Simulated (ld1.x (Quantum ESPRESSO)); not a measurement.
**Pseudopotential generation for gallium: ultrasoft, PBEsol**

Aim: build the potential from the settings below, then test how well it stands in for the atom: other configurations, scattering, ghost states and the plane-wave cutoff that it needs.

The numbers are computed with ld1.x (Quantum ESPRESSO) 7.5 (PBEsol, scalar-relativistic, spin-unpolarised reference atom).

### 1 The atom and the settings

The settings as typed:

```
element                 : gallium (Ga, Z = 31)
type                    : ultrasoft
frozen core             : [Ne]
valence charge          : 21
reference configuration : 3s2 3p6 3d10 4s1 4p0 (charge +2)
partial waves           : 3s (bound): rcut 0.85, rcutus 1.00 bohr; 4s (bound): rcut 0.85, rcutus 1.00 bohr; 3p (bound): rcut 1.15, rcutus 1.30 bohr; 4p (bound, empty): rcut 1.15, rcutus 1.30 bohr; 3d (bound): rcut 1.25, rcutus 1.40 bohr; 3d channel at -0.7 Ry: rcut 1.25, rcutus 1.40 bohr
local potential         : all-electron potential smoothed inside 1.30 bohr (lloc = -1)
core correction         : not asked for
augmentation charge     : PSQ, inside the norm-conserving radii
```

The outer shells as boxes (Hund's rule for the drawing; the calculation is spin-unpolarised):

```
[Ne] core
3s [↑↓]
3p [↑↓][↑↓][↑↓]
3d [↑↓][↑↓][↑↓][↑↓][↑↓]
4s [↑ ]
4p [  ][  ][  ]
```

### 2 Generating the potential

Ga.in

```
 &input
   title='Ga', zed=31., rel=1, dft='PBESOL', iswitch=3,
   config='[Ar] 3d10 4s1 4p0',
   nld=3, rlderiv=1.55, eminld=-14.0, emaxld=5.0, deld=0.04
 /
 &inputp
   pseudotype=3, tm=.true., lloc=-1, rcloc=1.30,
   nlcc=.false.,
   which_augfun='PSQ', rmatch_augfun_nc=.true.,
   file_pseudopw='Ga.UPF', file_wfcaegen='ae.wfc', file_wfcncgen='nc.wfc', file_beta='beta', file_chi='chi', file_wfcusgen='us.wfc'
 /
6
3S  1  0   2.00   0.00  0.85  1.00  0.0
4S  2  0   1.00   0.00  0.85  1.00  0.0
3P  2  1   6.00   0.00  1.15  1.30  0.0
4P  3  1   0.00   0.00  1.15  1.30  0.0
3D  3  2  10.00   0.00  1.25  1.40  0.0
3D  3  2   0.00  -0.70  1.25  1.40  0.0
 &test
   configts(1)='3s2 3p6 3d10 4s1 4p0'
 /
```

Run with:

```sh
ld1.x < Ga.in > Ga.out
```

What the program wrote to Ga.out (without the banner and most projector matrices):

```text
     Program LD1 v.7.5
     --------------------------- All-electron run ----------------------------

     Ga
     scalar relativistic calculation

     atomic number is 31.00
     dft =PBESOL   lsd =0 sic =0 latt =0  beta=0.20 tr2=1.0E-14
     Exchange-correlation= PBESOL
                           (   1   4  10   8   0   0   0)
     mesh =1205 r(mesh) = 101.09016 a.u. xmin = -7.00 dx = 0.01250
     1 Ry =  13.60569312 eV, c = 137.03599908

     n l     nl                  e(Ry)          e(Ha)          e(eV)
     1 0     1S 1( 2.00)      -752.7520      -376.3760    -10241.7130
     2 0     2S 1( 2.00)       -94.1844       -47.0922     -1281.4441
     2 1     2P 1( 6.00)       -82.2079       -41.1040     -1118.4958
     3 0     3S 1( 2.00)       -12.3576        -6.1788      -168.1337
     3 1     3P 1( 6.00)        -8.7494        -4.3747      -119.0423
     3 2     3D 1(10.00)        -2.8949        -1.4474       -39.3869
     4 0     4S 1( 1.00)        -1.9133        -0.9566       -26.0317
     4 1     4P 1( 0.00)        -1.2974        -0.6487       -17.6518

     final scf error:  9.5E-15 reached in  32 iterations

     Etot =   -3882.949002 Ry,   -1941.474501 Ha,  -52830.212540 eV

     Ekin =    3948.660095 Ry,    1974.330048 Ha,   53724.257504 eV
     Encl =   -9318.110718 Ry,   -4659.055359 Ha, -126779.354921 eV
     Eh   =    1633.509839 Ry,     816.754920 Ha,   22225.033589 eV
     Exc  =    -147.008219 Ry,     -73.504109 Ha,   -2000.148711 eV

     normalization and overlap integrals

     s(1S/1S) =  1.000000  <r> =   0.0486  <r2> =    0.0032  r(max) =   0.0319
     s(2S/2S) =  1.000000  <r> =   0.2180  <r2> =    0.0560  r(max) =   0.1833
     s(2P/2P) =  1.000000  <r> =   0.1908  <r2> =    0.0446  r(max) =   0.1464
     s(3S/3S) =  1.000000  <r> =   0.6525  <r2> =    0.4917  r(max) =   0.5647
     s(3P/3P) =  1.000000  <r> =   0.6795  <r2> =    0.5447  r(max) =   0.5647
     s(3D/3D) =  1.000000  <r> =   0.7980  <r2> =    0.8242  r(max) =   0.5305
     s(4S/4S) =  1.000000  <r> =   2.0699  <r2> =    4.8793  r(max) =   1.7834
     s(4P/4P) =  1.000000  <r> =   2.5071  <r2> =    7.2030  r(max) =   2.1244

     ------------------------ End of All-electron run ------------------------

     --------------------- Generating US pseudopotential ---------------------

      Generating local potential from pseudized AE potential:
      Matching radius rcloc =   1.3000

      Local pseudo, rcloc= 1.305 Estimated cut-off energy=    13.83 Ry
      Wfc-us  3S rcutus= 0.991  Estimated cut-off energy=    53.96 Ry
      Wfc-us  4S rcutus= 0.991  Estimated cut-off energy=   107.70 Ry
      Wfc-us  3P rcutus= 1.305  Estimated cut-off energy=    50.73 Ry
      Wfc-us  4P rcutus= 1.305  Estimated cut-off energy=    96.66 Ry
      Wfc-us  3D rcutus= 1.406  Estimated cut-off energy=    59.82 Ry
      Wfc-us  3D rcutus= 1.406  Estimated cut-off energy=   105.94 Ry

     Q pseudized with Bessel functions
     Expected ecutrho=     482.1414 due to l1=  0   l2=  2

     ------------------- End of pseudopotential generation -------------------

     [... the all-electron block is printed once more ...]


     Computing logarithmic derivative in   1.54463
     Computing logarithmic derivative in   1.54463
     Computing the partial wave expansion
     R is outside the sphere for l=    0 j= 0.00
     R is outside the sphere for l=    0 j= 0.00
     R is outside the sphere for l=    1 j= 0.00
     R is outside the sphere for l=    1 j= 0.00
     R is outside the sphere for l=    2 j= 0.00
     R is outside the sphere for l=    2 j= 0.00

     ---------------------- Testing the pseudopotential ----------------------

     Ga
     scalar relativistic calculation

     atomic number is 31.00   valence charge is 21.00
     dft =PBESOL   lsd =0 sic =0 latt =0  beta=0.20 tr2=1.0E-14
     mesh =1205 r(mesh) = 101.09016 xmin = -7.00 dx = 0.01250

     n l     nl             e AE (Ry)        e PS (Ry)    De AE-PS (Ry)
     1 0     3S   1( 2.00)      -12.35760      -12.35752       -0.00008
     2 1     3P   1( 6.00)       -8.74945       -8.74937       -0.00008
     3 2     3D   1(10.00)       -2.89489       -2.89482       -0.00007
     2 0     4S   1( 1.00)       -1.91329       -1.91328       -0.00002
     3 1     4P   1( 0.00)       -1.29739       -1.29737       -0.00002

     eps = 6.9E-15  iter =  6

     Etot =   -3882.949002 Ry,   -1941.474501 Ha,  -52830.212540 eV
     Etotps =  -518.953071 Ry,    -259.476536 Ha,   -7060.716236 eV

     Ekin =      86.044298 Ry,      43.022149 Ha,    1170.692309 eV
     Encl =   -1025.699080 Ry,    -512.849540 Ha,  -13955.346922 eV
     Ehrt =     424.596947 Ry,     212.298473 Ha,    5776.935759 eV
     Ecxc =     -43.830255 Ry,     -21.915128 Ha,    -596.341004 eV
     Epseu=      39.935020 Ry,      19.967510 Ha,     543.343623 eV

     ---------------------- End of pseudopotential test ----------------------
```

Run time: 1.5 s. Hardware: 1 thread of Neoverse-V2, shared host. This counts the later configuration tests of the new file too.

Partial waves on a coarse radial grid (AE all-electron, PS pseudo):

```tsv
r (bohr)	3d AE	3d PS	4p AE	4p PS
0.070	0.0648	0.0012	-0.1421	0.0398
0.140	0.2820	0.0096	-0.1645	0.1517
0.210	0.5480	0.0312	-0.0500	0.3148
0.280	0.7801	0.0701	0.0954	0.4990
0.350	0.9476	0.1276	0.2113	0.6706
0.420	1.0491	0.2023	0.2785	0.7992
0.490	1.0950	0.2900	0.2983	0.8629
0.560	1.0993	0.3845	0.2802	0.8521
0.630	1.0751	0.4781	0.2350	0.7700
0.700	1.0327	0.5634	0.1723	0.6312
0.770	0.9796	0.6334	0.0995	0.4575
0.840	0.9210	0.6833	0.0219	0.2728
0.910	0.8603	0.7103	-0.0567	0.0980
0.980	0.7997	0.7147	-0.1335	-0.0527
1.050	0.7407	0.6989	-0.2069	-0.1733
1.120	0.6841	0.6674	-0.2757	-0.2661
1.190	0.6304	0.6257	-0.3392	-0.3379
1.260	0.5799	0.5793	-0.3971	-0.3971
1.330	0.5327	0.5328	-0.4493	-0.4493
1.400	0.4887	0.4887	-0.4957	-0.4957
1.470	0.4479	0.4479	-0.5366	-0.5366
1.540	0.4102	0.4102	-0.5720	-0.5720
1.610	0.3753	0.3753	-0.6022	-0.6022
1.680	0.3431	0.3431	-0.6275	-0.6275
1.750	0.3135	0.3135	-0.6482	-0.6482
1.820	0.2863	0.2863	-0.6646	-0.6646
```

### 3 Transferability test

Ga.test.in

```
 &input
   title='Ga', zed=31., rel=1, dft='PBESOL', iswitch=2,
   config='[Ar] 3d10 4s1 4p0'
 /
 &test
   file_pseudo='Ga.UPF', nconf=8,
   configts(1)='3s2 3p6 3d10 4s1 4p0',
   configts(2)='3s2 3p6 3d10 4s2 4p1',
   configts(3)='3s2 3p6 3d10 4s2 4p0',
   configts(4)='3s2 3p6 3d10 4s0 4p0',
   configts(5)='3s2 3p6 3d10 4s2 4p1.3',
   configts(6)='3s2 3p6 3d9 4s2 4p1',
   configts(7)='3s2 3p6 3d9 4s2 4p2',
   configts(8)='3s2 3p6 3d10 4s2 4p0.5'
 /
```

Run with:

```sh
ld1.x < Ga.test.in > Ga.test.out
```

Ga.test.out, the pseudopotential blocks:

```text
     ---------------------- Testing the pseudopotential ----------------------

     Ga
     scalar relativistic calculation

     atomic number is 31.00   valence charge is 21.00
     dft =PBESOL   lsd =0 sic =0 latt =0  beta=0.20 tr2=1.0E-14
     mesh =1205 r(mesh) = 101.09016 xmin = -7.00 dx = 0.01250

     n l     nl             e AE (Ry)        e PS (Ry)    De AE-PS (Ry)
     1 0     3S   1( 2.00)      -12.35760      -12.35752       -0.00008
     2 1     3P   1( 6.00)       -8.74945       -8.74937       -0.00008
     3 2     3D   1(10.00)       -2.89489       -2.89482       -0.00007
     2 0     4S   1( 1.00)       -1.91329       -1.91328       -0.00002
     3 1     4P   1( 0.00)       -1.29739       -1.29737       -0.00002

     eps = 9.6E-15  iter =  5

     Etot =   -3882.949002 Ry,   -1941.474501 Ha,  -52830.212540 eV
     Etotps =  -518.953071 Ry,    -259.476536 Ha,   -7060.716234 eV

     Ekin =      86.044297 Ry,      43.022149 Ha,    1170.692303 eV
     Encl =   -1025.699079 Ry,    -512.849540 Ha,  -13955.346912 eV
     Ehrt =     424.596946 Ry,     212.298473 Ha,    5776.935751 eV
     Ecxc =     -43.830255 Ry,     -21.915128 Ha,    -596.341003 eV
     Epseu=      39.935020 Ry,      19.967510 Ha,     543.343627 eV

     ---------------------- End of pseudopotential test ----------------------
```

7 tests gave no usable energy difference (3s2 3p6 3d10 4s2 4p1; 3s2 3p6 3d10 4s2 4p0; 3s2 3p6 3d10 4s0 4p0; 3s2 3p6 3d10 4s2 4p1.3; others); the test run stopped with "negative rho".

### 4 Does it scatter like the atom?

Taken from the files of the generation run. The phase is arctan(r·u′/u) with u = r·R, unwrapped, with energies in Ry. A pole is an energy at which the radial function vanishes at the test radius. The pseudo phase is shifted by a multiple of π to meet the all-electron one at the reference energy. Levels narrower than the energy grid can be missing from the poles. The last column is the largest difference on the grid between −1 and +1 Ry.

```tsv
channel	radius (bohr)	reference (Ry)	poles AE	poles PS	window around the reference with phases within 0.05 rad (Ry)	largest difference near zero (rad)
s	1.54	-1.91	-12.21	-12.21	the whole range	0.000
p	1.54	-1.30	-8.51	-8.51	the whole range	0.010
d	1.54	-2.89	-2.31	-2.31	the whole range	0.000
```

Phases (rad) along the scan:

```tsv
E (Ry)	p AE	p PS	d AE	d PS
-14.00	1.367	1.367	1.389	1.389
-13.04	1.355	1.354	1.381	1.381
-12.08	1.338	1.337	1.373	1.372
-11.12	1.313	1.312	1.363	1.363
-10.16	1.262	1.261	1.351	1.351
-9.20	0.920	0.919	1.337	1.337
-8.24	-1.664	-1.664	1.320	1.319
-7.28	-1.770	-1.771	1.297	1.296
-6.32	-1.817	-1.818	1.264	1.264
-5.36	-1.858	-1.859	1.212	1.212
-4.40	-1.904	-1.905	1.099	1.099
-3.44	-1.964	-1.964	0.482	0.482
-2.48	-2.049	-2.049	-1.499	-1.499
-1.52	-2.188	-2.188	-1.743	-1.743
-0.56	-2.443	-2.443	-1.853	-1.853
0.40	-2.949	-2.954	-1.957	-1.957
1.36	-3.649	-3.663	-2.101	-2.101
2.32	-4.113	-4.128	-2.355	-2.357
3.28	-4.346	-4.361	-2.884	-2.889
4.24	-4.474	-4.490	-3.657	-3.663
```

### 5 Plane-wave convergence, by spherical Bessel functions

This step uses the generator's waves and projectors in a separate script. Basis: spherical Bessel functions vanishing at 20 bohr, q² up to the cutoff; potential fixed at the reference.

All-electron valence levels (Ry): 3s -12.3576, 4s -1.9133, 3p -8.7494, 4p -1.2974, 3d -2.8949. The lowest levels of each channel (Ry) by cutoff; the last column sums, over occupied levels, occupation times the distance from the level at 400 Ry. A positive value at high cutoff is not a bound level.

```tsv
cutoff (Ry)	s #1	s #2	p #1	p #2	d #1	f #1	Σ f·Δε (mRy)
8	-9.4097	-1.4668	-6.0963	-0.9096	-1.1397	-0.2825	39814.2
12	-10.7348	-1.6288	-7.4896	-1.0091	-1.7876	-0.2827	22162.7
21	-11.9000	-1.7902	-8.4881	-1.0998	-2.6083	-0.2828	5473.8
30	-12.2019	-1.8443	-8.6980	-1.1359	-2.8121	-0.2828	1517.9
45	-12.3405	-1.8855	-8.7466	-1.1793	-2.8884	-0.2828	145.3
55	-12.3550	-1.8995	-8.7485	-1.2173	-2.8940	-0.2828	35.0
80	-12.3569	-1.9114	-8.7492	-1.2944	-2.8946	-0.2828	8.8
100	-12.3573	-1.9132	-8.7494	-1.2956	-2.8949	-0.2828	2.4
140	-12.3576	-1.9134	-8.7495	-1.2972	-2.8949	-0.2828	0.5
180	-12.3576	-1.9134	-8.7495	-1.2974	-2.8950	-0.2828	0.2
400	-12.3577	-1.9135	-8.7495	-1.2975	-2.8950	-0.2828	0.0
```

The sum stays within 10 mRy from 80 Ry and within 1 mRy from 140 Ry. The sum leaves out empty levels, which can need more. Ghost test: no level below the all-electron spectrum of its channel (s, p, d, f tested).

### 6 Outcome

| quantity | value |
| --- | --- |
| cutoffs for 10 and 1 mRy, occupied levels | 80 Ry and 140 Ry |
| bound ghosts | none found |
| configuration tests | no usable energy difference |
| largest phase difference near zero energy, channels read | 0.010 rad |
| lowest eigenvalue of the overlap (Bessel basis) | 0.105 (p) |
| density cutoff estimated by the generator | 482 Ry |

What this shows: The test run broke off, so later configurations gave nothing; no test gave an energy difference. The potential is hard: the looser tolerance needs 80 Ry. The slowest occupied level is 4s: taken alone it needs 90 Ry to come within 1 mRy, against 70 Ry for 3s. It is free of bound ghosts as far as tested. Near zero energy the phases of the channels with partial waves agree within 0.010 rad.
